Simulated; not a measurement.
# NdAu: a trial structure relaxed, part 2 of 3

The task: take a trial cell of NdAu to zero force and stress.

DFT PBE, scalar-relativistic, plane waves, PAW; 4f electrons in the core of a trivalent norm-conserving potential.

### 3 Rough relaxation on the coarse mesh

Input file input.yaml:

```yaml
crystal:
  lattice:
    - [3.19730541, 0.0, 0.0]
    - [0.0, 3.19730541, 0.0]
    - [0.0, 0.0, 5.04967309]
  atoms:
    - { symbol: Nd, position: [0.0, 0.0, 0.5] }
    - { symbol: Au, position: [0.0, 0.0, 0.0] }
basis:
  ecutwfc: 660
kpoints:
  mp_grid: { grid: [6, 6, 4] }
hamiltonian:
  xc: pbe
  pseudopotentials:
    kind: paw
    paw: { Nd: "pseudopotentials/pbe/nc/lanthanide_3plus/Nd.nc.paw" }
scf:
  occupations: { method: gaussian, width: 0.1 }
  lower_state_search: "off"
output:
  forces: true
  stress: true
  eigenvalues: true
relax:
  adjacent_minimum: "off"
  f_tol: 0.04
  max_steps: 70
  cell: { stress_tol: 0.4 }
```

Started as:

```
$ dft run input.yaml --threads 1 --pin off --max-ram 2560MiB --backend cpu --events-out ev --progress --plain --runs-dir out
```

The log of the run:

```text
Warning: RAYON_NUM_THREADS=1 ignored (pool sized by the plan → 1); use --threads N
Nd: read from a norm-conserving record beside PAW files; such a site has no one-centre terms, and under a hybrid no exact exchange with its core (scaled_semilocal), whatever hamiltonian.pseudopotentials.frozen_core_exchange says
Engine: dft, aarch64-unknown-linux-gnu
Pseudopotentials: kind: paw
Pseudopotential: Nd, nc, valence charge 11, recommended cutoff 653.07327 eV (normal), <dir>
Pseudopotential: Au, paw, valence charge 19, recommended cutoff 420 eV (normal), Au.paw
Functional definition: PBE
  parameter kappa = 0.804
  parameter beta = 0.06672455060314922
  exchange = pbe_x(kappa = kappa, mu = beta*pi^2/3)
  correlation = pbe_c(beta = beta)
Crystal: 2 atoms, lattice volume = 51.622 Å³
Basis set: ecut = 660 eV, 1997 PW (Γ), exchange–correlation on 54×54×90 points (8 copies of the dense FFT grid, shifted against one another)
Bands: 19, of which v1, the nominal top of the filled ones, is band 15 counted from 1 (14 counted from 0)
Symmetry: 16 space group operations
Space group: P4/mmm (ITA 123), of the structure as read, at distance tolerance 3.7e-5 Å
k-points: 30 of 144
Non-local potential: Nd, projectors of the file, l = 0: 2, l = 1: 2, l = 2: 2, l = 3: 1
Non-local potential: Au, projectors of the file, l = 0: 3, l = 1: 2, l = 2: 2, l = 3: 1
PAW form: soft (Blöchl's): semilocal exchange-correlation on the pseudo side does not see the compensation charge
PAW one-centre angular grid: Au, 590 points (default); XC on 64 Gauss nodes
Initial density: superposition of atomic densities (chi_scale 0.1, normalization cell, long waves kept (reshape's long-wave potential 0.00 eV rms))
Initial wavefunctions: pseudopotential atomic-orbital guess
Functional: x = pbe(κ = 0.804, μ = 0.2195149727645171), c = pbe(β = 0.06672455060314922)
SCF iter   1: F=—  HF=-14204.250273 eV  |F-HF|=—  |Δ(HF+E_count)|=         —  Δρ=3.54e-1  dr2=1.82e2  ethr=3.10e-3  ⟨swp⟩=4.7  Hψ=2353  notcnv=0
preconditioner: auto → Kerker (q_TF=auto, 2.492 Å⁻¹)  [metal: Δε(μ)=0.062 eV  Ē_g=4.183 eV  σ=0.100 eV  W_gap=0.33  n_scr=16 (ndim 8)  ℏωp=19.3 eV  f_vac=0.000  D(μ)=3.12/eV (n_scr^D=36)]
SCF iter   2: F=—  HF=-14190.707058 eV  |F-HF|=—  |Δ(HF+E_count)|=    1.35e1  Δρ=1.20e-1  dr2=2.06e1  ethr=3.10e-3  ⟨swp⟩=3.2  Hψ=1457  notcnv=0  defer=3
preconditioner: auto → none  [insulator: Δε(μ)=0.189 eV  Ē_g=10.184 eV  σ=0.100 eV  W_gap=0.80  n_scr=16 (ndim 8)  ℏωp=23.1 eV  f_vac=0.000  D(μ)=0.48/eV (n_scr^D=2)  ε∞_Penn≈6.2]
SCF iter   3: F=—  HF=-14188.258646 eV  |F-HF|=—  |Δ(HF+E_count)|=    2.45e0  Δρ=4.83e-2  dr2=3.31e0  ethr=3.10e-3  ⟨swp⟩=3.1  Hψ=1217  notcnv=0  defer=3
SCF iter   4: F=—  HF=-14187.830741 eV  |F-HF|=—  |Δ(HF+E_count)|=   4.28e-1  Δρ=2.25e-2  dr2=5.10e-1  ethr=3.10e-3  ⟨swp⟩=2.1  Hψ=900  notcnv=0  defer=1
SCF iter   5: F=—  HF=-14187.738183 eV  |F-HF|=—  |Δ(HF+E_count)|=   9.26e-2  Δρ=3.22e-3  dr2=1.55e-2  ethr=1.70e-3  ⟨swp⟩=2.0  Hψ=883  notcnv=0  defer=1
SCF iter   6: F=—  HF=-14187.735622 eV  |F-HF|=—  |Δ(HF+E_count)|=   2.56e-3  Δρ=1.01e-3  dr2=3.74e-4  ethr=5.16e-5  ⟨swp⟩=1.9  Hψ=809  notcnv=0  defer=1
SCF iter   7: F=—  HF=-14187.735576 eV  |F-HF|=—  |Δ(HF+E_count)|=   4.67e-5  Δρ=2.13e-4  dr2=2.08e-5  ethr=1.25e-6  ⟨swp⟩=2.1  Hψ=878  notcnv=0  defer=1
SCF iter   8: F=—  HF=-14187.735592 eV  |F-HF|=—  |Δ(HF+E_count)|=   1.60e-5  Δρ=4.74e-5  dr2=1.96e-6  ethr=6.94e-8  ⟨swp⟩=2.5  Hψ=965  notcnv=0  defer=1
SCF iter   9: F=—  HF=-14187.735592 eV  |F-HF|=—  |Δ(HF+E_count)|=   2.65e-7  Δρ=1.74e-5  dr2=4.31e-7  ethr=6.53e-9  ⟨swp⟩=2.1  Hψ=709  notcnv=0  defer=1
SCF iter  10: F=-14187.735591 eV  HF=-14187.735591 eV  |F-HF|=7.19e-9  |Δ(HF+E_count)|=   8.88e-8  Δρ=2.48e-6  dr2=7.94e-9  ethr=3.33e-10  ⟨swp⟩=6.7  Hψ=2887  notcnv=0
SCF 1 converged in 10 iterations: F = -14187.735591 eV  dr2 = 7.94e-9
relax step   1: F+E_penalty+E_count = -14187.73559144 eV  Δ(F+E_penalty+E_count) = +0.000e0 eV  max|allowed force component| = 1.787e-31 eV/Å  Δτ_max = 0.0000 Å  P = +17.108 GPa  Ω = 51.622 Å³  (10 SCF iters, dr2 threshold 1.00e-7 eV, accepted)
Crystal: 2 atoms, lattice volume = 54.468 Å³
Basis set: ecut = 660 eV, 2079 PW (Γ), exchange–correlation on 54×54×90 points (8 copies of the dense FFT grid, shifted against one another)
Initial density: handed on by an earlier stage of this run
Initial wavefunctions: those handed on with the density
iter 1 solved again at ethr=4.87e-4 eV; its pass at ethr=3.10e-3 eV (dr2=1.46e-1 eV) is discarded
SCF iter   1: F=—  HF=-14188.301382 eV  |F-HF|=—  |Δ(HF+E_count)|=         —  Δρ=9.37e-3  dr2=1.47e-1  ethr=4.87e-4  ⟨swp⟩=1.0  Hψ=3489  notcnv=0
preconditioner: auto → Kerker (q_TF=auto, 2.470 Å⁻¹)  [metal: Δε(μ)=0.107 eV  Ē_g=10.834 eV  σ=0.100 eV  W_gap=0.49  n_scr=16 (ndim 8)  ℏωp=22.5 eV  f_vac=0.000  D(μ)=1.41/eV (n_scr^D=6)]
SCF iter   2: F=—  HF=-14188.276019 eV  |F-HF|=—  |Δ(HF+E_count)|=   2.54e-2  Δρ=4.41e-3  dr2=4.01e-2  ethr=4.87e-4  ⟨swp⟩=1.4  Hψ=588  notcnv=0
SCF iter   3: F=—  HF=-14188.268192 eV  |F-HF|=—  |Δ(HF+E_count)|=   7.83e-3  Δρ=1.56e-3  dr2=3.48e-3  ethr=1.34e-4  ⟨swp⟩=1.1  Hψ=787  notcnv=0
SCF iter   4: F=—  HF=-14188.267448 eV  |F-HF|=—  |Δ(HF+E_count)|=   7.44e-4  Δρ=4.43e-4  dr2=2.25e-4  ethr=1.16e-5  ⟨swp⟩=2.4  Hψ=898  notcnv=0
SCF iter   5: F=—  HF=-14188.267430 eV  |F-HF|=—  |Δ(HF+E_count)|=   1.86e-5  Δρ=1.46e-4  dr2=1.69e-5  ethr=7.51e-7  ⟨swp⟩=2.1  Hψ=776  notcnv=0
SCF iter   6: F=—  HF=-14188.267433 eV  |F-HF|=—  |Δ(HF+E_count)|=   3.17e-6  Δρ=5.54e-5  dr2=3.38e-6  ethr=5.64e-8  ⟨swp⟩=2.0  Hψ=790  notcnv=0
SCF iter   7: F=-14188.267433 eV  HF=-14188.267433 eV  |F-HF|=5.48e-9  |Δ(HF+E_count)|=   1.12e-7  Δρ=1.07e-5  dr2=9.22e-8  ethr=6.67e-10  ⟨swp⟩=4.6  Hψ=2661  notcnv=0
SCF 2 converged in 7 iterations: F = -14188.267433 eV  dr2 = 9.22e-8
relax step   2: F+E_penalty+E_count = -14188.26743267 eV  Δ(F+E_penalty+E_count) = -5.318e-1 eV  max|allowed force component| = 4.676e-30 eV/Å  Δτ_max = 0.0000 Å  P = +8.760 GPa  Ω = 54.468 Å³  energy of the carried Pulay correction = -7.243e-5 eV  (7 SCF iters, dr2 threshold 2.00e-7 eV, accepted)
Crystal: 2 atoms, lattice volume = 61.012 Å³
Basis set: ecut = 660 eV, 2327 PW (Γ), exchange–correlation on 54×54×90 points (8 copies of the dense FFT grid, shifted against one another)
iter 1 solved again at ethr=2.60e-3 eV; its pass at ethr=3.10e-3 eV (dr2=7.81e-1 eV) is discarded
SCF iter   1: F=—  HF=-14188.671423 eV  |F-HF|=—  |Δ(HF+E_count)|=         —  Δρ=1.89e-2  dr2=7.89e-1  ethr=2.60e-3  ⟨swp⟩=1.0  Hψ=3483  notcnv=0
preconditioner: auto → none  [insulator: Δε(μ)=0.125 eV  Ē_g=10.601 eV  σ=0.100 eV  W_gap=0.58  n_scr=16 (ndim 8)  ℏωp=21.3 eV  f_vac=0.000  D(μ)=1.10/eV (n_scr^D=2)  ε∞_Penn≈5.0]
SCF iter   2: F=—  HF=-14188.812975 eV  |F-HF|=—  |Δ(HF+E_count)|=   1.42e-1  Δρ=3.54e-2  dr2=2.52e0  ethr=2.60e-3  ⟨swp⟩=3.2  Hψ=1049  notcnv=0  recentre
SCF iter   3: F=—  HF=-14188.508428 eV  |F-HF|=—  |Δ(HF+E_count)|=   3.05e-1  Δρ=5.24e-3  dr2=5.14e-2  ethr=2.60e-3  ⟨swp⟩=2.6  Hψ=1089  notcnv=0  defer=2
SCF iter   4: F=—  HF=-14188.501939 eV  |F-HF|=—  |Δ(HF+E_count)|=   6.49e-3  Δρ=2.89e-3  dr2=2.14e-2  ethr=1.71e-4  ⟨swp⟩=2.1  Hψ=972  notcnv=0  defer=1
SCF iter   5: F=—  HF=-14188.497830 eV  |F-HF|=—  |Δ(HF+E_count)|=   4.11e-3  Δρ=1.02e-3  dr2=2.06e-3  ethr=7.12e-5  ⟨swp⟩=1.4  Hψ=591  notcnv=0  defer=1
SCF iter   6: F=—  HF=-14188.497506 eV  |F-HF|=—  |Δ(HF+E_count)|=   3.24e-4  Δρ=3.00e-4  dr2=2.16e-4  ethr=6.87e-6  ⟨swp⟩=2.0  Hψ=726  notcnv=0  defer=1
SCF iter   7: F=—  HF=-14188.497480 eV  |F-HF|=—  |Δ(HF+E_count)|=   2.61e-5  Δρ=1.80e-4  dr2=6.90e-5  ethr=7.19e-7  ⟨swp⟩=1.5  Hψ=638  notcnv=0  defer=1
SCF iter   8: F=—  HF=-14188.497470 eV  |F-HF|=—  |Δ(HF+E_count)|=   1.03e-5  Δρ=9.27e-5  dr2=2.06e-5  ethr=2.30e-7  ⟨swp⟩=1.3  Hψ=581  notcnv=0  defer=1
SCF iter   9: F=-14188.497466 eV  HF=-14188.497466 eV  |F-HF|=5.65e-9  |Δ(HF+E_count)|=   3.75e-6  Δρ=6.29e-6  dr2=1.65e-8  ethr=6.67e-10  ⟨swp⟩=5.9  Hψ=3121  notcnv=0
SCF 3 converged in 9 iterations: F = -14188.497466 eV  dr2 = 1.65e-8
relax step   3: F+E_penalty+E_count = -14188.49746594 eV  Δ(F+E_penalty+E_count) = -2.300e-1 eV  max|allowed force component| = 2.704e-29 eV/Å  Δτ_max = 0.0000 Å  P = +2.132 GPa  Ω = 61.012 Å³  energy of the carried Pulay correction = -2.189e-4 eV  (9 SCF iters, dr2 threshold 2.00e-7 eV, accepted)
Crystal: 2 atoms, lattice volume = 62.117 Å³
Basis set: ecut = 660 eV, 2377 PW (Γ), exchange–correlation on 54×54×90 points (8 copies of the dense FFT grid, shifted against one another)
iter 1 solved again at ethr=6.16e-5 eV; its pass at ethr=3.10e-3 eV (dr2=1.85e-2 eV) is discarded
SCF iter   1: F=—  HF=-14188.554473 eV  |F-HF|=—  |Δ(HF+E_count)|=         —  Δρ=4.31e-3  dr2=1.89e-2  ethr=6.16e-5  ⟨swp⟩=2.0  Hψ=3534  notcnv=0
preconditioner: auto → none  [insulator: Δε(μ)=0.099 eV  Ē_g=10.094 eV  σ=0.100 eV  W_gap=0.51  n_scr=16 (ndim 8)  ℏωp=21.1 eV  f_vac=0.000  D(μ)=1.39/eV (n_scr^D=6)  ε∞_Penn≈5.4]
SCF iter   2: F=—  HF=-14188.557472 eV  |F-HF|=—  |Δ(HF+E_count)|=   3.00e-3  Δρ=5.32e-3  dr2=5.23e-2  ethr=6.16e-5  ⟨swp⟩=2.1  Hψ=855  notcnv=0  recentre
SCF iter   3: F=—  HF=-14188.551135 eV  |F-HF|=—  |Δ(HF+E_count)|=   6.34e-3  Δρ=2.03e-3  dr2=3.77e-3  ethr=6.16e-5  ⟨swp⟩=2.0  Hψ=908  notcnv=0
SCF iter   4: F=—  HF=-14188.550436 eV  |F-HF|=—  |Δ(HF+E_count)|=   6.99e-4  Δρ=4.85e-4  dr2=1.46e-4  ethr=1.26e-5  ⟨swp⟩=2.2  Hψ=777  notcnv=0
SCF iter   5: F=—  HF=-14188.550431 eV  |F-HF|=—  |Δ(HF+E_count)|=   4.98e-6  Δρ=1.63e-4  dr2=1.53e-5  ethr=4.88e-7  ⟨swp⟩=1.9  Hψ=763  notcnv=0
SCF iter   6: F=—  HF=-14188.550432 eV  |F-HF|=—  |Δ(HF+E_count)|=   1.95e-7  Δρ=2.83e-5  dr2=1.25e-6  ethr=5.11e-8  ⟨swp⟩=2.1  Hψ=802  notcnv=0
SCF iter   7: F=-14188.550431 eV  HF=-14188.550431 eV  |F-HF|=1.45e-7  |Δ(HF+E_count)|=   1.29e-7  Δρ=9.94e-6  dr2=1.67e-7  ethr=6.67e-10  ⟨swp⟩=6.3  Hψ=2577  notcnv=0
SCF 4 converged in 7 iterations: F = -14188.550431 eV  dr2 = 1.67e-7
relax step   4: F+E_penalty+E_count = -14188.55043126 eV  Δ(F+E_penalty+E_count) = -5.297e-2 eV  max|allowed force component| = 7.396e-32 eV/Å  Δτ_max = 0.0000 Å  P = -0.176 GPa  Ω = 62.117 Å³  energy of the carried Pulay correction = -2.460e-4 eV  (7 SCF iters, dr2 threshold 2.00e-7 eV, accepted)
Crystal: 2 atoms, lattice volume = 61.972 Å³
Basis set: ecut = 660 eV, 2375 PW (Γ), exchange–correlation on 54×54×90 points (8 copies of the dense FFT grid, shifted against one another)
iter 1 solved again at ethr=5.78e-7 eV; its pass at ethr=3.10e-3 eV (dr2=1.73e-4 eV) is discarded
SCF iter   1: F=—  HF=-14188.550923 eV  |F-HF|=—  |Δ(HF+E_count)|=         —  Δρ=4.42e-4  dr2=2.42e-4  ethr=5.78e-7  ⟨swp⟩=3.0  Hψ=3227  notcnv=0
preconditioner: auto → none  [insulator: Δε(μ)=0.106 eV  Ē_g=10.062 eV  σ=0.100 eV  W_gap=0.54  n_scr=16 (ndim 8)  ℏωp=21.1 eV  f_vac=0.000  D(μ)=1.50/eV (n_scr^D=6)  ε∞_Penn≈5.4]
SCF iter   2: F=—  HF=-14188.550881 eV  |F-HF|=—  |Δ(HF+E_count)|=   4.22e-5  Δρ=1.81e-4  dr2=3.56e-5  ethr=5.78e-7  ⟨swp⟩=2.0  Hψ=775  notcnv=0
SCF iter   3: F=—  HF=-14188.550868 eV  |F-HF|=—  |Δ(HF+E_count)|=   1.32e-5  Δρ=7.54e-5  dr2=3.88e-6  ethr=1.19e-7  ⟨swp⟩=2.0  Hψ=727  notcnv=0
SCF iter   4: F=—  HF=-14188.550867 eV  |F-HF|=—  |Δ(HF+E_count)|=   6.54e-7  Δρ=2.95e-5  dr2=3.43e-7  ethr=1.29e-8  ⟨swp⟩=2.2  Hψ=903  notcnv=0
iter 5 did not close the SCF: its close was put off for the readings that it lacked (scf_convergence_deferred on its scf_iter line)
SCF iter   5: F=-14188.550867 eV  HF=-14188.550867 eV  |F-HF|=2.69e-9  |Δ(HF+E_count)|=   2.42e-8  Δρ=6.34e-6  dr2=9.91e-9  ethr=1.14e-9  ⟨swp⟩=2.6  Hψ=893  notcnv=0
SCF iter   6: F=-14188.550867 eV  HF=-14188.550867 eV  |F-HF|=1.82e-11  |Δ(HF+E_count)|=   3.75e-9  Δρ=7.90e-7  dr2=2.87e-10  ethr=3.30e-11  ⟨swp⟩=2.1  Hψ=1938  notcnv=0
SCF 5 converged in 6 iterations: F = -14188.550867 eV  dr2 = 2.87e-10
relax step   5: F+E_penalty+E_count = -14188.55086702 eV  Δ(F+E_penalty+E_count) = -4.358e-4 eV  max|allowed force component| = 1.090e-29 eV/Å  Δτ_max = 0.0000 Å  P = +0.012 GPa  Ω = 61.972 Å³  energy of the carried Pulay correction = -2.427e-4 eV  (6 SCF iters, dr2 threshold 2.00e-7 eV, accepted)
Basis set: ecut = 660 eV, 2375 PW (Γ), exchange–correlation on 60×60×96 points (8 copies of the dense FFT grid, shifted against one another)
Initial wavefunctions: pseudopotential atomic-orbital guess (no wavefunctions were taken with the density)
iter 1 solved again at ethr=1.32e-7 eV; its pass at ethr=3.10e-3 eV (dr2=3.95e-5 eV) is discarded
SCF iter   1: F=—  HF=-14188.537503 eV  |F-HF|=—  |Δ(HF+E_count)|=         —  Δρ=1.39e-3  dr2=3.56e-5  ethr=1.32e-7  ⟨swp⟩=4.0  Hψ=4129  notcnv=0
preconditioner: auto → none  [insulator: Δε(μ)=0.107 eV  Ē_g=10.068 eV  σ=0.100 eV  W_gap=0.54  n_scr=16 (ndim 8)  ℏωp=21.1 eV  f_vac=0.000  D(μ)=1.46/eV (n_scr^D=6)  ε∞_Penn≈5.4]
SCF iter   2: F=—  HF=-14188.549266 eV  |F-HF|=—  |Δ(HF+E_count)|=   1.18e-2  Δρ=6.98e-4  dr2=1.24e-5  ethr=1.19e-7  ⟨swp⟩=2.0  Hψ=844  notcnv=0
SCF iter   3: F=—  HF=-14188.551766 eV  |F-HF|=—  |Δ(HF+E_count)|=   2.50e-3  Δρ=3.98e-4  dr2=3.91e-6  ethr=4.14e-8  ⟨swp⟩=2.0  Hψ=777  notcnv=0
SCF iter   4: F=—  HF=-14188.552761 eV  |F-HF|=—  |Δ(HF+E_count)|=   9.95e-4  Δρ=1.66e-4  dr2=1.04e-6  ethr=1.30e-8  ⟨swp⟩=2.0  Hψ=771  notcnv=0
SCF iter   5: F=—  HF=-14188.552957 eV  |F-HF|=—  |Δ(HF+E_count)|=   1.96e-4  Δρ=1.07e-5  dr2=4.86e-8  ethr=3.48e-9  ⟨swp⟩=2.0  Hψ=855  notcnv=0
SCF iter   6: F=-14188.552957 eV  HF=-14188.552957 eV  |F-HF|=2.22e-10  |Δ(HF+E_count)|=   4.94e-7  Δρ=1.08e-6  dr2=5.51e-10  ethr=4.27e-12  ⟨swp⟩=4.3  Hψ=2666  notcnv=0
SCF 6 converged in 6 iterations: F = -14188.552957 eV  dr2 = 5.51e-10
relax step   6: F+E_penalty+E_count = -14188.55295719 eV  Δ(F+E_penalty+E_count) = -2.090e-3 eV  max|allowed force component| = 1.072e-29 eV/Å  Δτ_max = 0.0000 Å  P = +0.082 GPa  Ω = 61.972 Å³  stress off target by 1.22e-1 GPa  SCF on the basis re-selected at this cell (its energy is not comparable with the rows above)  (6 SCF iters)
basis re-selected at this cell: Δ(F+E_penalty+E_count) = -2.090e-3 eV, ΔP = +0.070 GPa vs the last step (what re-selecting the basis moved, of the pressure what is left beyond the Pulay correction that the steps carried, after the strain that the cell walked since its last selection, with what the two solves' SCF thresholds leave and, on support functions, any second-order correction that the steps lacked; it is no measure of the basis error at this ecutwfc). The dense FFT grid was sized anew with the basis: this SCF ran on 30×30×48 points, the steps before it on 27×27×45, so part of this shift can come from that change (see relax.cell in the input reference). This SCF's stress stands 1.22e-1 GPa from its target on what of the cell is left free (relax.cell.stress_tol is 4.00e-1 GPa) and its largest allowed force component is 1.07e-29 eV/Å (relax.f_tol is 4.00e-2 eV/Å): within both
SCF converged after 6 iterations
Free energy (F): -14188.552957 eV
Harris-Foulkes:  -14188.552957 eV  (|F-HF|=2.22e-10)
Internal energy: -14188.545569 eV  (E = F + TS)
E sigma→0 (E₀):  -14188.549263 eV
Entropy (-TS):   -0.007388 eV (-3.694 meV/atom)
Fermi energy:    10.960200 eV
--- Per-component energies (eV) ---
  E_band       = -458.026623
  E_kinetic    = 846.677194
  E_local      = -3347.084791  (includes V_loc(G=0)·N_el)
  E_nonlocal   = 125.258271
  E_hartree    = 1366.885049
  E_xc         = -481.879176
  E_vxc        = -454.088503  (∫ρ·V_xc dr)
  E_paw        = -9706.745625  (= ΣΔE_a)
  E_vpaw       = -362.557747  (= ΣTr[D̂ρ^β])
  E_aug_tail   = 0.000080  (compensation charges beyond the density's cutoff)
  E_ewald      = -2991.656571
  E_smearing   = -0.007388  (= −TS)
  E_closure    = 0.000000  (closes the sum)
  Σ components = -14188.552957   (vs F -14188.552957, Δ=0.00e0)
--- Forces (eV/Å), atoms counted from 1 ---
  atom   1  Nd    -0.00000000     0.00000000     0.00000000
  atom   2  Au     0.00000000     0.00000000     0.00000000
  max |Σ_I F_I| component: 1.23e-29 eV/Å
--- Stress (GPa, compression-positive) ---
        0.062278      -0.000000      -0.000000
       -0.000000       0.062278       0.000000
       -0.000000       0.000000       0.122130
  P = ⅓ Tr σ = 0.0822 GPa (0.822 kbar)
--- Band table (eV; the first three rows and the last of 30) ---
  k-point 0: bands = ["-94.1483", "-45.8647", "-45.4280", "-45.4280", "-27.4506", "-8.6893", "-7.8525", "-7.8525", "5.2945", "6.2577", "6.7962", "7.4261", "7.4261", "8.3831", "9.1428", "10.1371", "12.3649", "15.4833", "15.4833"]
  k-point 1: bands = ["-94.1483", "-45.8648", "-45.4280", "-45.4280", "-27.4488", "-8.7364", "-7.8537", "-7.8537", "5.8210", "6.4719", "6.8111", "7.4995", "7.4995", "8.3840", "8.8364", "10.0971", "11.5929", "15.0154", "15.0154"]
  k-point 2: bands = ["-94.1483", "-45.8649", "-45.4280", "-45.4280", "-27.4469", "-8.7828", "-7.8548", "-7.8548", "6.1835", "6.8262", "7.3081", "7.5763", "7.5763", "8.2835", "8.3849", "10.0570", "10.5297", "14.6173", "14.6173"]
  k-point 29: bands = ["-94.1475", "-45.8618", "-45.4472", "-45.4472", "-27.1735", "-8.9972", "-8.9972", "-8.4494", "6.9408", "6.9408", "6.9904", "7.4180", "8.8369", "9.0762", "10.7854", "10.7854", "12.7195", "13.2808", "16.9156"]
--- Relaxed structure (5 steps of the walk, 5 accepted, 1 SCFs on fresh bases) ---
  F+E_penalty+E_count = -14188.55295719 eV   max|allowed force component| = 1.072e-29 eV/Å   (the final SCF, on the basis selected at the relaxed cell)
  cell:  # Å, volume = 61.9717 Å³
    - [3.2922411567337035, 2.5840493174339218e-34, 0.0]
    - [-1.0646283187827758e-33, 3.2922411567337035, 0.0]
    - [0.0, 0.0, 5.7175497466872045]
  atoms:
    - { symbol: Nd, position: [-2.1913741176274072e-46, 2.744567681501122e-47, 0.5] }
    - { symbol: Au, position: [2.1913741176274072e-46, -2.744567681501122e-47, 0.0] }
```

Wall time 19 s (1 thread of Arm Neoverse V2, shared host); peak memory 0.35 GiB.

Relaxation path:

| step | E - E(step 1) (eV/cell) | largest force component (eV/Å) | pressure (GPa) | volume (Å³) |
| --- | --- | --- | --- | --- |
| 1 | 0.0000 | 0.0000 | 17.11 | 51.62 |
| 2 | -0.5318 | 0.0000 | 8.76 | 54.47 |
| 3 | -0.7619 | 0.0000 | 2.13 | 61.01 |
| 4 | -0.8148 | 0.0000 | -0.18 | 62.12 |
| 5 | -0.8153 | 0.0000 | 0.01 | 61.97 |
| 6 | -0.8174 | 0.0000 | 0.08 | 61.97 |

Step 1 is the start. Step 6 repeats the geometry before it on a plane-wave basis chosen anew for that cell, so its energy need not be comparable with the rows above.

|  | before | after | change |
| --- | --- | --- | --- |
| a (Å) | 3.197 | 3.292 | +3.0 % |
| b (Å) | 3.197 | 3.292 | +3.0 % |
| c (Å) | 5.050 | 5.718 | +13.2 % |
| volume (Å³/atom) | 25.81 | 30.99 | +20.0 % |
| shortest distance (Å) | 2.525 | 2.859 | +13.2 % |
| space group (0.01 Å) | P4/mmm | P4/mmm | same |

The run keeps the 16 symmetry operations of the start, so it could not have lowered the symmetry.

(Continued in part 3 of 3.)
